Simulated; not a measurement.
**SnGe3O8: the cell at several levels of theory**

How does the equilibrium cell of SnGe3O8 (tetragonal host) depend on the functional? It is relaxed with PBE, r2SCAN and PBEsol. This is a trial cell built on a prototype, not taken from a measured structure, and it needn't be the compound's ground state.

The runs shown are made with an electronic-structure code. PAW datasets, plane waves, zero pressure. Spin-unpolarised throughout. Whether this structure exists isn't addressed.

## Step 1: The structure to begin with

This is the cell as the run starts from it, not yet at rest; its lengths are not the crystal's.

The symmetry is Pmm2 (No. 25, orthorhombic); conventional cell a = 3.070 Å, b = 6.141 Å, c = 4.463 Å, 7.01 Å³ an atom. Around Sn lie 4 O at 1.77 Å; around Ge lie 4 O at 1.77 Å; around O lie 1 Sn at 1.77 Å and 1 Ge at 1.77 Å; around O lie 2 Ge at 1.77 Å; around O lie 2 Sn at 1.77 Å.

As a file:

```cif
data_structure
_symmetry_space_group_name_H-M 'Pmm2'
_symmetry_Int_Tables_number 25
_cell_length_a 3.0704
_cell_length_b 6.1408
_cell_length_c 4.4631
_cell_angle_alpha 90.000
_cell_angle_beta 90.000
_cell_angle_gamma 90.000
_cell_volume 84.15
loop_
_atom_site_label
_atom_site_type_symbol
_atom_site_symmetry_multiplicity
_atom_site_Wyckoff_symbol
_atom_site_fract_x
_atom_site_fract_y
_atom_site_fract_z
_atom_site_occupancy
Sn1 Sn 1 c 0.50000 0.00000 0.50000 1
Ge1 Ge 2 g 0.00000 0.75000 0.00000 1
O1 O 2 h 0.50000 0.75000 0.30279 1
O2 O 1 a 0.00000 0.00000 0.19721 1
O3 O 1 a 0.00000 0.00000 0.69721 1
O4 O 2 h 0.50000 0.75000 0.80279 1
Ge2 Ge 1 d 0.50000 0.50000 0.50000 1
O5 O 1 b 0.00000 0.50000 0.19721 1
O6 O 1 b 0.00000 0.50000 0.69721 1
```

## Step 2: Relaxation with PBE

input.yaml reads:

```yaml
crystal:
  lattice:
    - [3.07040895, 0.0, 0.0]
    - [0.0, 6.14081791, 0.0]
    - [0.0, 0.0, 4.46308114]
  atoms:
    - { symbol: Sn, position: [0.5, 0.0, 0.5] }
    - { symbol: Ge, position: [0.0, 0.75, 0.0] }
    - { symbol: O, position: [0.5, 0.75, 0.30279212] }
    - { symbol: O, position: [0.0, 0.0, 0.19720788] }
    - { symbol: O, position: [0.0, 0.0, 0.69720788] }
    - { symbol: O, position: [0.5, 0.75, 0.80279212] }
    - { symbol: Ge, position: [0.5, 0.5, 0.5] }
    - { symbol: Ge, position: [0.0, 0.25, 0.0] }
    - { symbol: O, position: [0.5, 0.25, 0.30279212] }
    - { symbol: O, position: [0.0, 0.5, 0.19720788] }
    - { symbol: O, position: [0.0, 0.5, 0.69720788] }
    - { symbol: O, position: [0.5, 0.25, 0.80279212] }
kpoints:
  mp_grid: { grid: [8, 4, 6] }
hamiltonian:
  xc: pbe
scf:
  occupations: { method: fermi_dirac, width: 0.02 }
relax:
  f_tol: 0.005
  cell: {}
```

Log:

```text
Engine: dft, x86_64-unknown-linux-gnu
Pseudopotentials: kind: paw
Pseudopotential: Sn, paw, valence charge 14, recommended cutoff 420 eV (normal), Sn.paw
Pseudopotential: Ge, paw, valence charge 14, recommended cutoff 420 eV (normal), Ge.paw
Pseudopotential: O, paw, valence charge 6, recommended cutoff 420 eV (normal), O.paw
Functional definition: PBE
  parameter kappa = 0.804
  parameter beta = 0.06672455060314922
  exchange = pbe_x(kappa = kappa, mu = beta*pi^2/3)
  correlation = pbe_c(beta = beta)
Crystal: 12 atoms, lattice volume = 84.151 Å³
Basis set: ecut = 420 eV, 1641 PW (Γ), exchange–correlation on 48×90×60 points (8 copies of the dense FFT grid, shifted against one another)
Bands: 64, of which v1, the nominal top of the filled ones, is band 52 counted from 1 (51 counted from 0)
Symmetry: 4 space group operations
Space group: Pmm2 (ITA 25), of the structure as read, at distance tolerance 4.4e-5 Å
k-points: 60 of 192 (time reversal used)
Non-local potential: Sn, projectors of the file, l = 0: 2, l = 1: 2, l = 2: 2, l = 3: 2
Non-local potential: Ge, projectors of the file, l = 0: 2, l = 1: 2, l = 2: 3, l = 3: 1
Non-local potential: O, projectors of the file, l = 0: 2, l = 1: 2, l = 2: 1
PAW form: soft (Blöchl's): semilocal exchange-correlation on the pseudo side does not see the compensation charge
PAW one-centre angular grid: Sn, 590 points (default); XC on 64 Gauss nodes
PAW one-centre angular grid: Ge, 590 points (default); XC on 64 Gauss nodes
PAW one-centre angular grid: O, 110 points (default); XC on 64 Gauss nodes
Initial density: superposition of atomic densities (neutral atoms: chi_scale 0, normalization atom), corrected by the library's trained network
Initial wavefunctions: pseudopotential atomic-orbital guess
Functional: x = pbe(κ = 0.804, μ = 0.2195149727645171), c = pbe(β = 0.06672455060314922)
SCF iter   1: F=—  HF=-23429.551253 eV  |F-HF|=—  |Δ(HF+E_count)|=         —  Δρ=8.96e-3  dr2=5.96e-2  ethr=1.77e-3  ⟨swp⟩=6.2  Hψ=15090  notcnv=0  defer=11
preconditioner: auto → Resta (q_TF=auto, 2.826 Å⁻¹)  ε∞=4.0  [insulator: Δε(μ)=3.605 eV  Ē_g=23.793 eV  σ=0.020 eV  W_gap=1.00  n_scr=34 (ndim 8)  ℏωp=41.3 eV  f_vac=0.010  D(μ)=0.00/eV (n_scr^D=0)  ε∞_Penn≈4.0]
SCF iter   2: F=—  HF=-23429.532638 eV  |F-HF|=—  |Δ(HF+E_count)|=   1.86e-2  Δρ=4.44e-3  dr2=1.47e-2  ethr=5.73e-5  ⟨swp⟩=2.6  Hψ=6659  notcnv=0  defer=480
SCF iter   3: F=—  HF=-23429.529193 eV  |F-HF|=—  |Δ(HF+E_count)|=   3.45e-3  Δρ=1.20e-3  dr2=1.33e-3  ethr=1.42e-5  ⟨swp⟩=2.4  Hψ=6142  notcnv=0  defer=480
SCF iter   4: F=—  HF=-23429.528702 eV  |F-HF|=—  |Δ(HF+E_count)|=   4.90e-4  Δρ=3.75e-4  dr2=9.29e-5  ethr=1.28e-6  ⟨swp⟩=2.2  Hψ=6286  notcnv=0  defer=480
SCF iter   5: F=—  HF=-23429.529250 eV  |F-HF|=—  |Δ(HF+E_count)|=   5.48e-4  Δρ=1.66e-4  dr2=1.84e-5  ethr=8.93e-8  ⟨swp⟩=3.1  Hψ=8205  notcnv=0  defer=480
SCF iter   6: F=—  HF=-23429.529254 eV  |F-HF|=—  |Δ(HF+E_count)|=   3.66e-6  Δρ=4.79e-5  dr2=1.43e-6  ethr=1.77e-8  ⟨swp⟩=2.0  Hψ=5376  notcnv=0  defer=480
SCF iter   7: F=—  HF=-23429.529255 eV  |F-HF|=—  |Δ(HF+E_count)|=   9.90e-7  Δρ=1.90e-5  dr2=1.94e-7  ethr=1.38e-9  ⟨swp⟩=2.6  Hψ=6599  notcnv=0  defer=480
SCF iter   8: F=-23429.529255 eV  HF=-23429.529255 eV  |F-HF|=1.12e-8  |Δ(HF+E_count)|=   1.09e-7  Δρ=5.60e-6  dr2=1.70e-8  ethr=9.62e-11  ⟨swp⟩=5.9  Hψ=14329  notcnv=0
SCF 1 converged in 8 iterations: F = -23429.529255 eV  dr2 = 1.70e-8
relax step   1: F+E_penalty+E_count = -23429.52925511 eV  Δ(F+E_penalty+E_count) = +0.000e0 eV  max|allowed force component| = 5.999e0 eV/Å  Δτ_max = 0.0000 Å  P = +162.841 GPa  Ω = 84.151 Å³  (8 SCF iters, dr2 threshold 1.00e-7 eV, accepted)
[... from here on, the SCF cycles and remarks between the steps are left out, and one step in 2 is shown ...]
relax step   2: F+E_penalty+E_count = -23438.33574889 eV  Δ(F+E_penalty+E_count) = -8.806e0 eV  max|allowed force component| = 1.898e0 eV/Å  Δτ_max = 0.0477 Å  P = +75.833 GPa  Ω = 95.276 Å³  energy of the carried Pulay correction = -8.179e-2 eV  (8 SCF iters, dr2 threshold 1.20e-6 eV, accepted)
relax step   4: F+E_penalty+E_count = -23443.08907869 eV  Δ(F+E_penalty+E_count) = -1.148e0 eV  max|allowed force component| = 9.101e-1 eV/Å  Δτ_max = 0.0747 Å  P = +2.729 GPa  Ω = 114.185 Å³  energy of the carried Pulay correction = -2.000e-1 eV  (8 SCF iters, dr2 threshold 1.20e-6 eV, accepted)
relax step   6: F+E_penalty+E_count = -23443.32621247 eV  Δ(F+E_penalty+E_count) = -1.822e-1 eV  max|allowed force component| = 5.643e-1 eV/Å  Δτ_max = 0.0888 Å  P = -0.890 GPa  Ω = 116.568 Å³  energy of the carried Pulay correction = -2.133e-1 eV  (8 SCF iters, dr2 threshold 1.20e-6 eV, accepted)
relax step   8: F+E_penalty+E_count = -23443.34745477 eV  Δ(F+E_penalty+E_count) = -7.117e-3 eV  max|allowed force component| = 1.088e-1 eV/Å  Δτ_max = 0.0155 Å  P = +0.056 GPa  Ω = 116.422 Å³  energy of the carried Pulay correction = -2.125e-1 eV  (6 SCF iters, dr2 threshold 1.20e-6 eV, accepted)
relax step  10: F+E_penalty+E_count = -23443.35194099 eV  Δ(F+E_penalty+E_count) = -3.287e-3 eV  max|allowed force component| = 4.478e-2 eV/Å  Δτ_max = 0.0289 Å  P = +0.234 GPa  Ω = 116.332 Å³  energy of the carried Pulay correction = -2.120e-1 eV  (7 SCF iters, dr2 threshold 3.78e-7 eV, accepted)
relax step  12: F+E_penalty+E_count = -23443.35247389 eV  Δ(F+E_penalty+E_count) = -2.231e-4 eV  max|allowed force component| = 1.198e-2 eV/Å  Δτ_max = 0.0017 Å  P = +0.037 GPa  Ω = 116.378 Å³  energy of the carried Pulay correction = -2.122e-1 eV  (6 SCF iters, dr2 threshold 5.55e-8 eV, accepted)
relax step  14: F+E_penalty+E_count = -23443.35231954 eV  Δ(F+E_penalty+E_count) = +1.544e-4 eV  max|allowed force component| = 7.702e-3 eV/Å  Δτ_max = 0.0010 Å  P = -0.030 GPa  Ω = 116.408 Å³  energy of the carried Pulay correction = -2.124e-1 eV  (9 SCF iters, accepted)
relax step  16: F+E_penalty+E_count = -23443.35239533 eV  Δ(F+E_penalty+E_count) = -1.329e-6 eV  max|allowed force component| = 5.363e-4 eV/Å  Δτ_max = 0.0003 Å  P = +0.001 GPa  Ω = 116.395 Å³  energy of the carried Pulay correction = -2.123e-1 eV  (5 SCF iters, dr2 threshold 2.04e-9 eV, accepted)
relax step  18: F+E_penalty+E_count = -23445.03438402 eV  Δ(F+E_penalty+E_count) = -3.873e-1 eV  max|allowed force component| = 2.841e-1 eV/Å  Δτ_max = 0.0502 Å  P = +6.276 GPa  Ω = 120.921 Å³  energy of the carried Pulay correction = -2.952e-2 eV  (8 SCF iters, dr2 threshold 1.20e-6 eV, accepted)
relax step  20: F+E_penalty+E_count = -23445.30184479 eV  Δ(F+E_penalty+E_count) = -4.865e-2 eV  max|allowed force component| = 2.633e-1 eV/Å  Δτ_max = 0.0604 Å  P = -0.106 GPa  Ω = 129.670 Å³  energy of the carried Pulay correction = -1.159e-1 eV  (8 SCF iters, dr2 threshold 1.20e-6 eV, accepted)
relax step  22: F+E_penalty+E_count = -23445.33375846 eV  Δ(F+E_penalty+E_count) = -2.477e-2 eV  max|allowed force component| = 1.684e-1 eV/Å  Δτ_max = 0.0289 Å  P = -0.236 GPa  Ω = 131.047 Å³  energy of the carried Pulay correction = -1.332e-1 eV  (7 SCF iters, dr2 threshold 1.20e-6 eV, accepted)
relax step  24: F+E_penalty+E_count = -23445.34102642 eV  Δ(F+E_penalty+E_count) = -3.320e-3 eV  max|allowed force component| = 5.406e-2 eV/Å  Δτ_max = 0.0083 Å  P = +0.047 GPa  Ω = 130.621 Å³  energy of the carried Pulay correction = -1.280e-1 eV  (6 SCF iters, dr2 threshold 7.75e-7 eV, accepted)
relax step  26: F+E_penalty+E_count = -23445.34078507 eV  Δ(F+E_penalty+E_count) = -2.792e-4 eV  max|allowed force component| = 2.794e-3 eV/Å  Δτ_max = 0.0005 Å  P = +0.017 GPa  Ω = 130.675 Å³  energy of the carried Pulay correction = -1.286e-1 eV  (6 SCF iters, dr2 threshold 1.39e-8 eV, accepted)
relax step  28: F+E_penalty+E_count = -23445.68518946 eV  Δ(F+E_penalty+E_count) = -4.481e-2 eV  max|allowed force component| = 2.550e-1 eV/Å  Δτ_max = 0.0488 Å  P = +1.289 GPa  Ω = 133.661 Å³  energy of the carried Pulay correction = -1.713e-2 eV  (7 SCF iters, dr2 threshold 1.20e-6 eV, accepted)
relax step  30: F+E_penalty+E_count = -23445.69696396 eV  Δ(F+E_penalty+E_count) = -1.911e-2 eV  max|allowed force component| = 2.270e-1 eV/Å  Δτ_max = 0.0239 Å  P = -0.078 GPa  Ω = 138.183 Å³  energy of the carried Pulay correction = -4.827e-2 eV  (7 SCF iters, dr2 threshold 1.20e-6 eV, accepted)
relax step  32: F+E_penalty+E_count = -23445.69635248 eV  Δ(F+E_penalty+E_count) = +8.927e-4 eV  max|allowed force component| = 4.989e-2 eV/Å  Δτ_max = 0.0068 Å  P = +0.024 GPa  Ω = 139.021 Å³  energy of the carried Pulay correction = -5.475e-2 eV  (6 SCF iters, dr2 threshold 3.99e-7 eV, accepted)
relax step  34: F+E_penalty+E_count = -23445.69647226 eV  Δ(F+E_penalty+E_count) = -2.934e-4 eV  max|allowed force component| = 1.351e-2 eV/Å  Δτ_max = 0.0028 Å  P = +0.016 GPa  Ω = 139.081 Å³  energy of the carried Pulay correction = -5.525e-2 eV  (6 SCF iters, dr2 threshold 3.11e-7 eV, accepted)
relax step  36: F+E_penalty+E_count = -23445.77775743 eV  Δ(F+E_penalty+E_count) = -8.127e-2 eV  max|allowed force component| = 1.153e-2 eV/Å  Δτ_max = 0.0000 Å  P = +0.316 GPa  Ω = 139.080 Å³  stress off target by 9.79e-1 GPa  SCF on the basis re-selected at this cell (its energy is not comparable with the rows above)  (10 SCF iters)
relax step  38: F+E_penalty+E_count = -23445.77238356 eV  Δ(F+E_penalty+E_count) = -4.949e-5 eV  max|allowed force component| = 5.516e-2 eV/Å  Δτ_max = 0.0089 Å  P = +0.075 GPa  Ω = 142.884 Å³  energy of the carried Pulay correction = -2.033e-2 eV  (6 SCF iters, dr2 threshold 1.20e-6 eV, accepted)
relax step  40: F+E_penalty+E_count = -23445.77026238 eV  Δ(F+E_penalty+E_count) = +2.322e-3 eV  max|allowed force component| = 1.888e-2 eV/Å  Δτ_max = 0.0030 Å  P = -0.049 GPa  Ω = 143.368 Å³  energy of the carried Pulay correction = -2.315e-2 eV  (6 SCF iters, dr2 threshold 2.65e-7 eV, accepted)
relax step  42: F+E_penalty+E_count = -23445.77031301 eV  Δ(F+E_penalty+E_count) = -1.831e-6 eV  max|allowed force component| = 4.123e-3 eV/Å  Δτ_max = 0.0003 Å  P = -0.000 GPa  Ω = 143.363 Å³  energy of the carried Pulay correction = -2.315e-2 eV  (6 SCF iters, dr2 threshold 7.21e-9 eV, accepted)
relax step  44: F+E_penalty+E_count = -23445.79377946 eV  Δ(F+E_penalty+E_count) = +4.902e-3 eV  max|allowed force component| = 7.128e-2 eV/Å  Δτ_max = 0.0158 Å  P = -0.039 GPa  Ω = 144.731 Å³  energy of the carried Pulay correction = -6.598e-3 eV  (7 SCF iters, dr2 threshold 3.41e-7 eV, accepted)
relax step  46: F+E_penalty+E_count = -23445.79130110 eV  Δ(F+E_penalty+E_count) = +2.090e-4 eV  max|allowed force component| = 2.001e-2 eV/Å  Δτ_max = 0.0013 Å  P = -0.000 GPa  Ω = 145.466 Å³  energy of the carried Pulay correction = -1.033e-2 eV  (6 SCF iters, dr2 threshold 8.96e-8 eV, accepted)
relax step  48: F+E_penalty+E_count = -23445.79093777 eV  Δ(F+E_penalty+E_count) = +2.197e-4 eV  max|allowed force component| = 2.321e-3 eV/Å  Δτ_max = 0.0012 Å  P = -0.008 GPa  Ω = 145.547 Å³  energy of the carried Pulay correction = -1.075e-2 eV  (7 SCF iters, dr2 threshold 6.14e-9 eV, accepted)
relax step  50: F+E_penalty+E_count = -23445.79937773 eV  Δ(F+E_penalty+E_count) = +3.508e-3 eV  max|allowed force component| = 9.856e-3 eV/Å  Δτ_max = 0.0099 Å  P = +0.046 GPa  Ω = 146.417 Å³  energy of the carried Pulay correction = -4.078e-3 eV  (7 SCF iters, dr2 threshold 4.94e-8 eV, accepted)
relax step  52: F+E_penalty+E_count = -23445.79850020 eV  Δ(F+E_penalty+E_count) = -1.786e-4 eV  max|allowed force component| = 1.708e-3 eV/Å  Δτ_max = 0.0003 Å  P = -0.002 GPa  Ω = 146.605 Å³  energy of the carried Pulay correction = -4.976e-3 eV  (5 SCF iters, dr2 threshold 6.34e-9 eV, accepted)
relax step  54: F+E_penalty+E_count = -23445.80229874 eV  Δ(F+E_penalty+E_count) = +1.460e-3 eV  max|allowed force component| = 2.152e-3 eV/Å  Δτ_max = 0.0038 Å  P = +0.008 GPa  Ω = 146.949 Å³  energy of the carried Pulay correction = -1.568e-3 eV  (7 SCF iters, dr2 threshold 9.83e-9 eV, accepted)
relax step  56: F+E_penalty+E_count = -23445.80401271 eV  Δ(F+E_penalty+E_count) = -2.321e-3 eV  max|allowed force component| = 1.024e-3 eV/Å  Δτ_max = 0.0000 Å  P = +0.002 GPa  Ω = 147.083 Å³  stress off target by 2.62e-2 GPa  SCF on the basis re-selected at this cell (its energy is not comparable with the rows above)  (7 SCF iters)
[... 1 line left out ...]
SCF converged after 7 iterations
Free energy (F): -23445.804013 eV
Harris-Foulkes:  -23445.804013 eV  (|F-HF|=1.46e-11)
Internal energy: -23445.804013 eV  (E = F + TS)
E sigma→0 (E₀):  -23445.804013 eV
Fermi energy:    7.344557 eV
--- Per-component energies (eV) ---
  E_band       = -665.373899
  E_kinetic    = 1923.913145
  E_local      = -12637.981676  (includes V_loc(G=0)·N_el)
  E_nonlocal   = 1627.648406
  E_hartree    = 5540.629432
  E_xc         = -1192.135730
  E_vxc        = -1035.455277  (∫ρ·V_xc dr)
  E_paw        = -11488.564613  (= ΣΔE_a)
  E_vpaw       = -1624.777838  (= ΣTr[D̂ρ^β])
  E_aug_tail   = 0.020209  (compensation charges beyond the density's cutoff)
  E_ewald      = -7219.333187
  E_smearing   = -0.000000  (= −TS)
  E_closure    = -0.000000  (closes the sum)
  Σ components = -23445.804013   (vs F -23445.804013, Δ=0.00e0)
--- Forces (eV/Å), atoms counted from 1 ---
  atom   1  Sn     0.00000000     0.00000000    -0.00033085
  atom   2  Ge     0.00000000    -0.00017651     0.00038133
  atom   3  O      0.00000000     0.00089897     0.00002680
  atom   4  O     -0.00000000    -0.00000000    -0.00058343
  atom   5  O      0.00000000    -0.00000000     0.00057569
  atom   6  O      0.00000000    -0.00008933    -0.00042995
  atom   7  Ge     0.00000000     0.00000000     0.00041939
  atom   8  Ge    -0.00000000     0.00017651     0.00038133
  atom   9  O      0.00000000    -0.00089897     0.00002680
  atom  10  O     -0.00000000    -0.00000000    -0.00102315
  atom  11  O     -0.00000000    -0.00000000     0.00099026
  atom  12  O      0.00000000     0.00008933    -0.00042995
  max |Σ_I F_I| component: 4.26e-6 eV/Å
--- Stress (GPa, compression-positive) ---
       -0.004434      -0.000000       0.000000
       -0.000000      -0.016884      -0.000000
        0.000000      -0.000000       0.026247
  P = ⅓ Tr σ = 0.0016 GPa (0.016 kbar)
--- Band table (eV; the first three rows and the last of 60) ---
[... 4 lines left out ...]
--- Relaxed structure (49 steps of the walk, 48 accepted, 7 SCFs on fresh bases) ---
  F+E_penalty+E_count = -23445.80401271 eV   max|allowed force component| = 1.024e-3 eV/Å   (the final SCF, on the basis selected at the relaxed cell)
  cell:  # Å, volume = 147.0827 Å³
    - [3.767825360819497, -3.4324340754783295e-17, 6.198952714123933e-33]
    - [-6.864868162135738e-17, 5.982649793967277, -2.908869108276185e-32]
    - [9.010665809242881e-33, -2.114135127624401e-32, 6.52494897226574]
  atoms:
    - { symbol: Sn, position: [0.5, 9.563484626479632e-21, 0.5621178222562198] }
    - { symbol: Ge, position: [3.501741858239397e-19, 0.746845911339553, -0.07462250785113127] }
    - { symbol: O, position: [0.5, 0.7231021776695651, 0.40535022823157296] }
    - { symbol: O, position: [-3.837525774792641e-33, 9.563484626481198e-21, 0.08077704455852473] }
    - { symbol: O, position: [-5.106706817369394e-33, 9.563484626480574e-21, 0.6888010715834753] }
    - { symbol: O, position: [0.5, 0.7403817441305304, 0.827055797170211] }
    - { symbol: Ge, position: [0.5, 0.5, 0.5870515376864663] }
    - { symbol: Ge, position: [-3.501741858239416e-19, 0.2531540886604467, -0.07462250785113125] }
    - { symbol: O, position: [0.5, 0.276897822330435, 0.40535022823157296] }
    - { symbol: O, position: [-1.7399949834962608e-33, 0.5, 0.0833171590546277] }
    - { symbol: O, position: [1.4496200855597177e-33, 0.5, 0.6823683297593808] }
    - { symbol: O, position: [0.5, 0.25961825586946935, 0.827055797170211] }
```

It took 2 min on 1 × NVIDIA H100 80GB HBM3 with 2 threads of AMD EPYC 7R13 (Zen 3), shared host; peak host memory 1.2 GiB.

The steps: (the first and last twelve)

| step | energy change (meV/atom) | largest force (eV/Å) | pressure (GPa) | volume (Å³/atom) |
| --- | --- | --- | --- | --- |
| 1 | 0.0 | 5.9992 | 162.84 | 7.013 |
| 2 | -733.9 | 1.8978 | 75.83 | 7.940 |
| 3 | -1034.3 | 1.3218 | 28.08 | 8.814 |
| 4 | -1130.0 | 0.9101 | 2.73 | 9.515 |
| 5 | -1134.6 | 2.1854 | 1.65 | 9.703 |
| 6 | -1149.7 | 0.5643 | -0.89 | 9.714 |
| 7 | -1150.9 | 0.3759 | 0.04 | 9.696 |
| 8 | -1151.5 | 0.1088 | 0.06 | 9.702 |
| 9 | -1151.6 | 0.0778 | 0.02 | 9.703 |
| 10 | -1151.9 | 0.0448 | 0.23 | 9.694 |
| 11 | -1151.9 | 0.0298 | -0.04 | 9.700 |
| 12 | -1151.9 | 0.0120 | 0.04 | 9.698 |
| 45 | -1355.2 | 0.0379 | 0.00 | 12.117 |
| 46 | -1355.2 | 0.0200 | 0.00 | 12.122 |
| 47 | -1355.2 | 0.0099 | 0.01 | 12.125 |
| 48 | -1355.1 | 0.0023 | -0.01 | 12.129 |
| 49 | -1356.1 | 0.0034 | 0.02 | 12.129 |
| 50 | -1355.8 | 0.0099 | 0.05 | 12.201 |
| 51 | -1355.8 | 0.0101 | -0.04 | 12.220 |
| 52 | -1355.8 | 0.0017 | 0.00 | 12.217 |
| 53 | -1356.2 | 0.0023 | 0.01 | 12.217 |
| 54 | -1356.1 | 0.0022 | 0.01 | 12.246 |
| 55 | -1356.0 | 0.0008 | 0.00 | 12.257 |
| 56 | -1356.2 | 0.0010 | 0.00 | 12.257 |

A star marks a trial step that the optimiser took back.

Steps 49, 53, 56 solve the same cell on a plane-wave basis chosen anew, so the energy can jump there without a move.


Edges and angles are those of the input's own cell, so that the axes keep their names.

```
                       before   after    change
                a (Å)   3.070   3.768  +22.71 %
                b (Å)   6.141   5.983   -2.58 %
                c (Å)   4.463   6.525  +46.20 %
                α (°)  90.000  90.000   +0.00 %
                β (°)  90.000  90.000   +0.00 %
                γ (°)  90.000  90.000   +0.00 %
     volume (Å³/atom)   7.013  12.257  +74.79 %
shortest distance (Å)   1.770   1.785   +0.88 %
          space group    Pmm2    Pmm2      same
```

(Continued in part 2 of 3.)
